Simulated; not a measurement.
# B started on a Hf site and B started on a Hf site in orthorhombic Pca2_1 HfO2, 96 atoms, charge 0, part 2 of 2

unnamed code, PAW. The steps go on from the part before.

## 3. Single point with HSE06

File in.yaml:

```yaml
crystal:
  lattice:
    - [10.456577, 0.000000, 0.000000]
    - [0.000000, 10.034553, 0.000000]
    - [0.000000, 0.000000, 10.083143]
  atoms:
    - { symbol: Hf, position: [0.014576, 0.132965, 0.124564] }
    - { symbol: Hf, position: [0.021538, 0.133117, 0.622808] }
    - { symbol: Hf, position: [0.014180, 0.634899, 0.122887] }
    - { symbol: Hf, position: [0.013525, 0.635924, 0.622483] }
    - { symbol: Hf, position: [0.504791, 0.121888, 0.131305] }
    - { symbol: Hf, position: [0.518176, 0.142600, 0.632718] }
    - { symbol: Hf, position: [0.515570, 0.637668, 0.124382] }
    - { symbol: Hf, position: [0.486024, 0.365638, 0.375925] }
    - { symbol: Hf, position: [0.484536, 0.369002, 0.886746] }
    - { symbol: Hf, position: [0.484676, 0.859591, 0.860384] }
    - { symbol: Hf, position: [0.982852, 0.368081, 0.372319] }
    - { symbol: Hf, position: [0.982477, 0.368958, 0.878248] }
    - { symbol: Hf, position: [0.981677, 0.866182, 0.372396] }
    - { symbol: Hf, position: [0.984919, 0.867671, 0.872795] }
    - { symbol: Hf, position: [0.263333, 0.369371, 0.128642] }
    - { symbol: Hf, position: [0.267069, 0.371671, 0.631747] }
    - { symbol: Hf, position: [0.268280, 0.867610, 0.124274] }
    - { symbol: Hf, position: [0.270711, 0.857537, 0.613601] }
    - { symbol: Hf, position: [0.758583, 0.367381, 0.127104] }
    - { symbol: Hf, position: [0.774373, 0.360657, 0.628248] }
    - { symbol: Hf, position: [0.765524, 0.862090, 0.121438] }
    - { symbol: Hf, position: [0.764880, 0.868778, 0.625492] }
    - { symbol: Hf, position: [0.236664, 0.136501, 0.375195] }
    - { symbol: Hf, position: [0.235237, 0.131737, 0.874867] }
    - { symbol: Hf, position: [0.232711, 0.636322, 0.369811] }
    - { symbol: Hf, position: [0.230540, 0.636647, 0.869714] }
    - { symbol: Hf, position: [0.738203, 0.132807, 0.379574] }
    - { symbol: Hf, position: [0.730513, 0.130191, 0.881985] }
    - { symbol: Hf, position: [0.724096, 0.640326, 0.374811] }
    - { symbol: Hf, position: [0.730709, 0.638865, 0.864200] }
    - { symbol: B, position: [0.552080, 0.520748, 0.634607] }
    - { symbol: B, position: [0.546832, 0.926962, 0.447949] }
    - { symbol: O, position: [0.176341, 0.030853, 0.044519] }
    - { symbol: O, position: [0.188753, 0.033401, 0.549725] }
    - { symbol: O, position: [0.179565, 0.534404, 0.054460] }
    - { symbol: O, position: [0.185825, 0.537768, 0.558400] }
    - { symbol: O, position: [0.677045, 0.031433, 0.063216] }
    - { symbol: O, position: [0.691067, 0.050029, 0.568952] }
    - { symbol: O, position: [0.668716, 0.520794, 0.028145] }
    - { symbol: O, position: [0.666104, 0.539685, 0.563531] }
    - { symbol: O, position: [0.314491, 0.459246, 0.316018] }
    - { symbol: O, position: [0.315246, 0.464143, 0.813455] }
    - { symbol: O, position: [0.312931, 0.985594, 0.277865] }
    - { symbol: O, position: [0.324985, 0.974778, 0.785051] }
    - { symbol: O, position: [0.809824, 0.468549, 0.304790] }
    - { symbol: O, position: [0.818302, 0.468710, 0.799389] }
    - { symbol: O, position: [0.816127, 0.967401, 0.300636] }
    - { symbol: O, position: [0.818698, 0.968086, 0.808171] }
    - { symbol: O, position: [0.428955, 0.464480, 0.059608] }
    - { symbol: O, position: [0.448557, 0.467079, 0.570593] }
    - { symbol: O, position: [0.430240, 0.963466, 0.039504] }
    - { symbol: O, position: [0.452886, 0.965232, 0.542587] }
    - { symbol: O, position: [0.925969, 0.465662, 0.056306] }
    - { symbol: O, position: [0.927735, 0.468165, 0.550077] }
    - { symbol: O, position: [0.931705, 0.965037, 0.052767] }
    - { symbol: O, position: [0.934608, 0.966101, 0.553091] }
    - { symbol: O, position: [0.064810, 0.037105, 0.305393] }
    - { symbol: O, position: [0.069309, 0.034874, 0.800213] }
    - { symbol: O, position: [0.063810, 0.534499, 0.301116] }
    - { symbol: O, position: [0.064815, 0.534939, 0.802045] }
    - { symbol: O, position: [0.565819, 0.014278, 0.339926] }
    - { symbol: O, position: [0.566998, 0.035893, 0.805834] }
    - { symbol: O, position: [0.566640, 0.528226, 0.298029] }
    - { symbol: O, position: [0.562617, 0.526870, 0.772523] }
    - { symbol: O, position: [0.386497, 0.233767, 0.255457] }
    - { symbol: O, position: [0.389046, 0.236649, 0.758757] }
    - { symbol: O, position: [0.368441, 0.716705, 0.237369] }
    - { symbol: O, position: [0.369650, 0.734447, 0.747341] }
    - { symbol: O, position: [0.882249, 0.233119, 0.250692] }
    - { symbol: O, position: [0.887709, 0.232287, 0.750449] }
    - { symbol: O, position: [0.883605, 0.730417, 0.250586] }
    - { symbol: O, position: [0.883464, 0.733226, 0.748384] }
    - { symbol: O, position: [0.132669, 0.268329, 0.250684] }
    - { symbol: O, position: [0.137883, 0.269281, 0.751359] }
    - { symbol: O, position: [0.128295, 0.775190, 0.247213] }
    - { symbol: O, position: [0.129761, 0.773355, 0.743730] }
    - { symbol: O, position: [0.631296, 0.256238, 0.256368] }
    - { symbol: O, position: [0.637718, 0.271090, 0.758376] }
    - { symbol: O, position: [0.643851, 0.750840, 0.232910] }
    - { symbol: O, position: [0.636542, 0.777229, 0.747893] }
    - { symbol: O, position: [0.116660, 0.274690, 0.502055] }
    - { symbol: O, position: [0.113188, 0.269880, 0.001427] }
    - { symbol: O, position: [0.110604, 0.767346, 0.496644] }
    - { symbol: O, position: [0.115211, 0.767798, 0.996191] }
    - { symbol: O, position: [0.620468, 0.276510, 0.506065] }
    - { symbol: O, position: [0.606571, 0.259058, 0.009436] }
    - { symbol: O, position: [0.625737, 0.819075, 0.474892] }
    - { symbol: O, position: [0.614649, 0.767193, 0.991969] }
    - { symbol: O, position: [0.368544, 0.235514, 0.507616] }
    - { symbol: O, position: [0.362349, 0.228007, 0.007742] }
    - { symbol: O, position: [0.358249, 0.733047, 0.485363] }
    - { symbol: O, position: [0.367976, 0.727580, 0.994577] }
    - { symbol: O, position: [0.871182, 0.229274, 0.500230] }
    - { symbol: O, position: [0.860440, 0.232872, 0.002626] }
    - { symbol: O, position: [0.860363, 0.728859, 0.501032] }
    - { symbol: O, position: [0.863720, 0.727018, 0.996151] }
  symmetry: { detect: false }
kpoints:
  mp_grid: { grid: [1, 1, 1], shift: [0.25, 0.25, 0.25] }
hamiltonian:
  xc: hse06
scf:
  occupations: { method: fermi_dirac, width: 0.01 }
output:
  forces: true
  eigenvalues: true
  populations: true
  eigenstates: { kpoints: [[0.25, 0.25, 0.25]], e_range: [-6.0, 6.0], localisation: true }
```

On the command line:

```console
> dft run in.yaml --threads 4 --pin off --max-ram 42750MiB --runs-dir r --events-out ev --progress --plain --backend cuda --devices 0, --max-vram 37GiB
```

Log:

```text
Pseudopotentials: kind: paw
Functional definition: HSE06
  parameter a = 0.25
  parameter omega = 0.11/bohr
  exchange = pbe_x - a*pbe_x_sr(omega) + a*exact_x_sr(omega)
  correlation = pbe_c
Crystal: 96 atoms, lattice volume = 1057.995 Å³
Basis set: ecut = 420 eV, 20751 PW (Γ), exchange–correlation on 144×144×144 points (8 copies of the dense FFT grid, shifted against one another)
Bands: 702, of which v1, the nominal top of the filled ones, is band 585 counted from 1 (584 counted from 0)
Symmetry: 1 space group operations
k-points: 1
Non-local potential: Hf, projectors of the file, l = 0: 3, l = 1: 2, l = 2: 2, l = 3: 3
Non-local potential: B, projectors of the file, l = 0: 2, l = 1: 2, l = 2: 1
Non-local potential: O, projectors of the file, l = 0: 2, l = 1: 2, l = 2: 1
PAW form: soft (Blöchl's): semilocal exchange-correlation on the pseudo side does not see the compensation charge
PAW frozen core: Hf, regenerated for the run's functional, and the local potential with it (the file was generated under x = pbe(κ = 0.804, μ = 0.2195149727645171), c = pbe(β = 0.06672455060314922))
PAW frozen core: B, regenerated for the run's functional, and the local potential with it (the file was generated under x = pbe(κ = 0.804, μ = 0.2195149727645171), c = pbe(β = 0.06672455060314922))
PAW frozen core: O, regenerated for the run's functional, and the local potential with it (the file was generated under x = pbe(κ = 0.804, μ = 0.2195149727645171), c = pbe(β = 0.06672455060314922))
PAW one-centre angular grid: Hf, 590 points (default); XC on 64 Gauss nodes
PAW one-centre angular grid: B, 110 points (default); XC on 64 Gauss nodes
PAW one-centre angular grid: O, 110 points (default); XC on 96 Gauss nodes
Initial density: superposition of atomic densities (neutral atoms: chi_scale 0, normalization atom), corrected by the library's trained network
Initial wavefunctions: pseudopotential atomic-orbital guess
Functional: x = pbe(κ = 0.804, μ = 0.2195149727645171), c = pbe(β = 0.06672455060314922), warm-up for x = pbe(κ = 0.804, μ = 0.2195149727645171) + 0.25 (exact − pbe) at short range (hse, ω = 0.20786987370883472 Å⁻¹), c = pbe(β = 0.06672455060314922); HSE06 as pw.x's `hse` composes it (authors' and Libxc's form: `xc: wpbeh`)
SCF iter   1: F=—  HF=-508427.377188 eV  |F-HF|=—  |Δ(HF+E_count)|=         —  Δρ=2.55e-2  dr2=1.16e1  ethr=1.77e-3  ⟨swp⟩=6.0  Hψ=2777  notcnv=0
preconditioner: auto → none  [insulator: Δε(μ)=0.698 eV  Ē_g=17.988 eV  σ=0.010 eV  W_gap=1.00  n_scr=376 (ndim 8)  ℏωp=38.0 eV  f_vac=0.049  D(μ)=0.00/eV (n_scr^D=0)]
SCF iter   2: F=—  HF=-508435.779936 eV  |F-HF|=—  |Δ(HF+E_count)|=    8.40e0  Δρ=4.89e-2  dr2=4.55e1  ethr=9.88e-4  ⟨swp⟩=9.0  Hψ=2098  notcnv=0  recentre
SCF iter   3: F=—  HF=-508426.160903 eV  |F-HF|=—  |Δ(HF+E_count)|=    9.62e0  Δρ=2.29e-2  dr2=8.40e0  ethr=9.88e-4  ⟨swp⟩=8.0  Hψ=1912  notcnv=0  defer=18
SCF iter   4: F=—  HF=-508426.125255 eV  |F-HF|=—  |Δ(HF+E_count)|=   3.56e-2  Δρ=2.30e-2  dr2=8.79e0  ethr=7.18e-4  ⟨swp⟩=12.0  Hψ=1480  notcnv=0  defer=3
SCF iter   5: F=—  HF=-508425.811471 eV  |F-HF|=—  |Δ(HF+E_count)|=   3.14e-1  Δρ=1.21e-2  dr2=1.88e0  ethr=7.18e-4  ⟨swp⟩=6.0  Hψ=1441  notcnv=0  defer=2
SCF iter   6: F=—  HF=-508425.696850 eV  |F-HF|=—  |Δ(HF+E_count)|=   1.15e-1  Δρ=6.58e-3  dr2=5.55e-1  ethr=1.61e-4  ⟨swp⟩=12.0  Hψ=1513  notcnv=0  defer=10
SCF iter   7: F=—  HF=-508425.716346 eV  |F-HF|=—  |Δ(HF+E_count)|=   1.95e-2  Δρ=9.68e-3  dr2=1.31e0  ethr=4.74e-5  ⟨swp⟩=13.0  Hψ=1619  notcnv=0  defer=11  recentre
SCF iter   8: F=—  HF=-508425.706491 eV  |F-HF|=—  |Δ(HF+E_count)|=   9.85e-3  Δρ=1.09e-2  dr2=2.25e0  ethr=4.74e-5  ⟨swp⟩=19.0  Hψ=1521  notcnv=0  defer=6
SCF iter   9: F=—  HF=-508425.747580 eV  |F-HF|=—  |Δ(HF+E_count)|=   4.11e-2  Δρ=1.11e-2  dr2=1.92e0  ethr=4.74e-5  ⟨swp⟩=8.0  Hψ=1535  notcnv=0  defer=5
SCF iter  10: F=—  HF=-508425.689772 eV  |F-HF|=—  |Δ(HF+E_count)|=   5.78e-2  Δρ=7.94e-3  dr2=9.83e-1  ethr=4.74e-5  ⟨swp⟩=6.0  Hψ=1428  notcnv=0  defer=3
[... 10 lines left out ...]
Initial density: handed on by an earlier stage of this run
Initial wavefunctions: those handed on with the density
Functional: x = pbe(κ = 0.804, μ = 0.2195149727645171) + 0.25 (exact − pbe) at short range (hse, ω = 0.20786987370883472 Å⁻¹), c = pbe(β = 0.06672455060314922); HSE06 as pw.x's `hse` composes it (authors' and Libxc's form: `xc: wpbeh`)
Exchange kernel: α = 0.2500, screened, ω = 0.2079 Å⁻¹, Wigner–Seitz truncation, v(0) = 914.5774 eV·Å³, q-mesh 1×1×1, nearest image of the exchange supercell L = 10.03 Å, pair-density grid 50×50×50, without the augmentation charges, whose exchange is taken in its separable form (sized by the pseudopotential files, 72×72×72 at the most)
Frozen-core exchange: fock
[... from here the SCF cycle lines were not kept, up to the last twenty ...]
preconditioner: auto → none  [insulator: Δε(μ)=0.513 eV  Ē_g=21.423 eV  σ=0.010 eV  W_gap=1.00  n_scr=376 (ndim 8)  ℏωp=38.0 eV  f_vac=0.050  D(μ)=0.00/eV (n_scr^D=0)]
hybrid outer 1: dexx = +4.806e-1 eV, tail = 8.66e-1 eV
preconditioner: auto → none  [insulator: Δε(μ)=0.345 eV  Ē_g=21.198 eV  σ=0.010 eV  W_gap=1.00  n_scr=376 (ndim 8)  ℏωp=38.0 eV  f_vac=0.054  D(μ)=0.00/eV (n_scr^D=0)]
hybrid outer 2: dexx = +9.359e-3 eV, tail = 1.40e-2 eV, Δε = 4.77e-2 eV (about 1.82e-2 eV left of the loop's levels), ΔF = 1.41e-1 eV/Å (tail 2.31e-1)
preconditioner: auto → none  [insulator: Δε(μ)=0.308 eV  Ē_g=21.183 eV  σ=0.010 eV  W_gap=1.00  n_scr=376 (ndim 8)  ℏωp=38.0 eV  f_vac=0.055  D(μ)=0.00/eV (n_scr^D=0)]
hybrid outer 3: dexx = +8.586e-4 eV, tail = 1.89e-3 eV, Δε = 1.56e-2 eV (about 1.17e-2 eV left of the loop's levels), ΔF = 5.30e-2 eV/Å (tail 1.44e-1)
preconditioner: auto → none  [insulator: Δε(μ)=0.294 eV  Ē_g=21.182 eV  σ=0.010 eV  W_gap=1.00  n_scr=376 (ndim 8)  ℏωp=38.0 eV  f_vac=0.055  D(μ)=0.00/eV (n_scr^D=0)]
hybrid outer 4: dexx = +2.139e-4 eV, tail = 4.82e-4 eV, Δε = 7.66e-3 eV (about 7.49e-3 eV left of the loop's levels), ΔF = 2.30e-2 eV/Å (tail 7.28e-2)
preconditioner: auto → none  [insulator: Δε(μ)=0.288 eV  Ē_g=21.182 eV  σ=0.010 eV  W_gap=1.00  n_scr=376 (ndim 8)  ℏωp=38.0 eV  f_vac=0.055  D(μ)=0.00/eV (n_scr^D=0)]
hybrid outer 5: dexx = +2.164e-4 eV, tail = inf eV, Δε = 5.88e-3 eV (about 4.14e-3 eV left of the loop's levels), ΔF = 1.50e-2 eV/Å (tail inf)
preconditioner: auto → none  [insulator: Δε(μ)=0.283 eV  Ē_g=21.181 eV  σ=0.010 eV  W_gap=1.00  n_scr=376 (ndim 8)  ℏωp=38.0 eV  f_vac=0.055  D(μ)=0.00/eV (n_scr^D=0)]
[... 1 line left out ...]
SCF 7 converged in 26 iterations: F = -508429.355981 eV  dr2 = 6.02e-11
  Residual-converged pass: ⟨swp⟩=3.0  Hψ=1401  notcnv=0  max |occ|·‖R‖ = 2.1e-7 eV (tolerance 2.7e-7 eV)  dr2=6.31e-11  dr2_onsite=1.72e-12  max |Δocc| = 1.8e-15
hybrid outer 6: dexx = +1.681e-4 eV, tail = 3.85e-5 eV, Δε = 2.54e-3 eV (about 3.33e-3 eV left of the loop's levels), ΔF = 7.97e-3 eV/Å (tail 1.04e-2)
[... 1 line left out ...]
preconditioner: auto → none  [insulator: Δε(μ)=0.285 eV  Ē_g=21.182 eV  σ=0.010 eV  W_gap=1.00  n_scr=376 (ndim 8)  ℏωp=38.0 eV  f_vac=0.055  D(μ)=0.00/eV (n_scr^D=0)]
[... 3 lines left out ...]
SCF iter   5: F=—  HF=-508429.355989 eV  |F-HF|=—  |Δ(HF+E_count)|=   8.98e-8  Δρ=2.31e-6  dr2=5.23e-8  ethr=1.42e-11  ⟨swp⟩=8.0  Hψ=1566  notcnv=0  defer=9
SCF iter   6: F=—  HF=-508429.355989 eV  |F-HF|=—  |Δ(HF+E_count)|=   1.63e-9  Δρ=1.49e-6  dr2=1.37e-8  ethr=8.10e-12 (applied; sched 3.58e-12)  ⟨swp⟩=5.0  Hψ=1351  notcnv=0  defer=13
SCF iter   7: F=—  HF=-508429.355989 eV  |F-HF|=—  |Δ(HF+E_count)|=   9.08e-9  Δρ=9.78e-7  dr2=1.26e-8  ethr=1.43e-11 (applied; sched 1.00e-12)  ⟨swp⟩=2.0  Hψ=1287  notcnv=0
SCF iter   8: F=—  HF=-508429.355989 eV  |F-HF|=—  |Δ(HF+E_count)|=   3.32e-9  Δρ=6.58e-7  dr2=4.23e-9  ethr=7.84e-12 (applied; sched 1.00e-12)  ⟨swp⟩=5.0  Hψ=1291  notcnv=0
SCF iter   9: F=—  HF=-508429.355989 eV  |F-HF|=—  |Δ(HF+E_count)|=   2.21e-9  Δρ=3.81e-7  dr2=1.48e-9  ethr=7.84e-12 (applied; sched 1.00e-12)  ⟨swp⟩=8.0  Hψ=1302  notcnv=0
SCF iter  10: F=—  HF=-508429.355989 eV  |F-HF|=—  |Δ(HF+E_count)|=   1.69e-9  Δρ=2.23e-7  dr2=5.85e-10  ethr=7.83e-12 (applied; sched 1.00e-12)  ⟨swp⟩=7.0  Hψ=1301  notcnv=0
SCF iter  11: F=—  HF=-508429.355989 eV  |F-HF|=—  |Δ(HF+E_count)|=  6.40e-10  Δρ=1.89e-7  dr2=5.53e-10  ethr=7.91e-12 (applied; sched 1.00e-12)  ⟨swp⟩=5.0  Hψ=1299  notcnv=0
SCF iter  12: F=—  HF=-508429.355989 eV  |F-HF|=—  |Δ(HF+E_count)|=   1.16e-9  Δρ=6.51e-7  dr2=1.07e-8  ethr=7.92e-12 (applied; sched 1.00e-12)  ⟨swp⟩=5.0  Hψ=1301  notcnv=0  recentre
SCF iter  13: F=—  HF=-508429.355989 eV  |F-HF|=—  |Δ(HF+E_count)|=   1.28e-9  Δρ=1.90e-7  dr2=6.75e-10  ethr=7.84e-12 (applied; sched 1.00e-12)  ⟨swp⟩=3.0  Hψ=1293  notcnv=0
SCF iter  14: F=-508429.355989 eV  HF=-508429.355989 eV  |F-HF|=5.82e-11  |Δ(HF+E_count)|=    0.00e0  Δρ=6.50e-8  dr2=6.04e-11  ethr=7.84e-12 (applied; sched 1.00e-12)  ⟨swp⟩=5.0  Hψ=1291  notcnv=0
SCF 8 converged in 14 iterations: F = -508429.355989 eV  dr2 = 6.04e-11
  Residual-converged pass: ⟨swp⟩=3.0  Hψ=1374  notcnv=0  max |occ|·‖R‖ = 2.0e-7 eV (tolerance 2.7e-7 eV)  dr2=6.32e-11  dr2_onsite=1.96e-12  max |Δocc| = 6.8e-16
hybrid outer 7: dexx = +2.667e-6 eV, tail = 1.54e-8 eV, Δε = 1.37e-4 eV (about 1.88e-5 eV left of the loop's levels), ΔF = 6.29e-4 eV/Å (tail 1.75e-4)
WARN: the filled states extend beyond the cell (their overlap across the Brillouin zone is 0.214, against 0 in a metal and nearly 1 for localised states). With one k-point a hybrid's gap, moments and forces can then be wrong. Use a denser k-mesh, or a larger cell for a defect
NSCF: frozen V_eff on 1 k-points
hybrid SCF converged: 7 outer / 112 inner (+29 warm-up), last move |dexx| = 2.67e-6 eV, tail = 1.54e-8 eV
Free energy (F): -508429.355989 eV
Harris-Foulkes:  -508429.355989 eV  (|F-HF|=5.82e-11)
Internal energy: -508429.355988 eV  (E = F + TS)
E sigma→0 (E₀):  -508429.355988 eV
Entropy (-TS):   -0.000000 eV (-0.000 meV/atom)
Fermi energy:    13.399775 eV
--- Per-component energies (eV) ---
  E_band       = -2613.803856
  E_kinetic    = 23938.942608
  E_local      = -186411.653201  (includes V_loc(G=0)·N_el)
  E_nonlocal   = -34712.134360
  E_hartree    = 85305.379055
  E_xc         = -10931.955153
  E_vxc        = -11144.304723  (∫ρ·V_xc dr)
  E_exx        = -4725.857366  (= α·E_x^exact, valence–valence)
  E_paw        = -215821.861130  (= ΣΔE_a)
  E_vpaw       = 44556.145200  (= ΣTr[D̂ρ^β])
  E_aug_tail   = 0.157249  (compensation charges beyond the density's cutoff)
  E_ewald      = -165103.202999
  E_core_change = 32.829311  (= ΣΔE_core)
  E_smearing   = -0.000000  (= −TS)
  E_closure    = -0.000000  (closes the sum)
  Σ components = -508429.355989   (vs F -508429.355989, Δ=-5.82e-11)
--- Forces (eV/Å), atoms counted from 1 ---
  atom   1  Hf    -0.04795044    -0.09756901     0.11520426
  atom   2  Hf    -0.10865408    -0.10902050     0.14676947
[... 4 atoms left out ...]
  atom   7  Hf     0.51580824    -0.24175578    -0.01133660
[... 2 atoms left out ...]
  atom  10  Hf     0.45618680     0.42324296     0.04919639
[... 6 atoms left out ...]
  atom  17  Hf    -0.21501139     0.54652840    -0.00246104
  atom  18  Hf    -0.35395863     0.76609021     0.46346081
[... 6 atoms left out ...]
  atom  25  Hf    -0.60914265    -0.58892684    -0.14624947
  atom  26  Hf    -0.27868214    -0.33586765     0.16111684
[... 4 atoms left out ...]
  atom  31  B      0.05807095    -0.01943858     0.01866102
  atom  32  B      0.16926662     0.08478707    -0.15464949
[... 7 atoms left out ...]
  atom  40  O     -0.37363176    -0.12866792     0.24690681
[... 11 atoms left out ...]
  atom  52  O      0.10523973    -0.18983848    -0.15700796
[... 14 atoms left out ...]
  atom  67  O     -0.06697369     0.12559452     0.22991138
  atom  68  O     -0.04233127    -0.04650314    -0.24181249
[... 10 atoms left out ...]
  atom  79  O     -0.07163809    -0.11736982    -0.11957601
  atom  80  O     -0.03629449    -0.03845538     0.01308755
[... 6 atoms left out ...]
  atom  87  O     -0.22942364     0.23320767    -0.02658188
[... 3 atoms left out ...]
  atom  91  O      0.48616941    -0.20294599    -0.20934539
[... 5 atoms left out ...]
  max |Σ_I F_I| component: 1.05e-4 eV/Å
--- Band table (eV) ---
  k-point 0: bands = [... 573 lower levels ..., "12.7616", "12.7870", "12.8071", "12.8394", "12.8581", "12.8900", "12.9121", "12.9410", "13.0013", "13.0469", "13.1280", "13.2575", "13.5421", "19.2915", "19.3689", "19.4526", "19.5276", "19.5578", "19.5991", "19.6719", "19.7199", "19.7554", "19.7929", "19.8177", ... 105 higher levels ...]
--- Löwdin populations: 96 sites ---
  site symbol       q [e]
     0     Hf     24.4249
     1     Hf     24.4356
[... 28 atoms left out ...]
    30      B      2.3816
    31      B      2.3447
[... 19 atoms left out ...]
    51      O      6.5992
[... 14 atoms left out ...]
    66      O      6.5864
    67      O      6.6124
[... 10 atoms left out ...]
    78      O      6.6543
    79      O      6.7041
[... 6 atoms left out ...]
    86      O      6.5867
[... 3 atoms left out ...]
    90      O      6.4841
[... 5 atoms left out ...]
  spilling = 0.002905 (of n_electrons = 1170.000000)
```

Wall time 2.1 min (1 × NVIDIA H100 80GB HBM3 with 4 threads of AMD EPYC 7R13, shared host); peak host memory 4.5 GiB.

The program warns that the k points sampled are too few to trust the gap.

Top filled level 13.257 eV, lowest empty level 13.542 eV: 0.28 eV apart at the single k point (¼, ¼, ¼).

Frontier states and how far they spread:

| level (eV) | spin | filling | atoms sharing it | main element | its share | largest atom |
| --- | --- | --- | --- | --- | --- | --- |
| -0.37 | both | 2.00 | 30.1 | O | 0.95 | – |
| -0.35 | both | 2.00 | 31.6 | O | 0.95 | – |
| -0.32 | both | 2.00 | 29.1 | O | 0.95 | – |
| -0.26 | both | 2.00 | 23.4 | O | 0.96 | O45 (0.10) |
| -0.21 | both | 2.00 | 16.3 | O | 0.96 | O33 (0.17) |
| -0.13 | both | 2.00 | 17.0 | O | 0.96 | O87 (0.15) |
| 0.00 | both | 2.00 | 9.3 | O | 0.96 | O43 (0.23) |
| 0.28 | both | 0.00 | 8.7 | O | 0.96 | O91 (0.25) |

The largest force by HSE06 is 0.96 eV/Å, on Hf18: the geometry is not this level's minimum.

## 4. What came out

This closing draws on all 2 parts.

| level | time | top filled to lowest empty (eV) |
| --- | --- | --- |
| PBEsol, relaxation | 2 min (GPU) | none |
| HSE06 | 2.1 min (GPU) | 0.28 |

```
     quantity                               value
   relaxation  16 recorded steps, 14.15 eV gained
largest shift                        1.20 Å (B31)
```

**What this shows.** Relaxation gains 14.15 eV, with shifts up to 1.20 Å (B31). PBEsol leaves levels partly filled (a spacing under the smearing width does that too), while HSE06 opens a spacing of 0.28 eV.
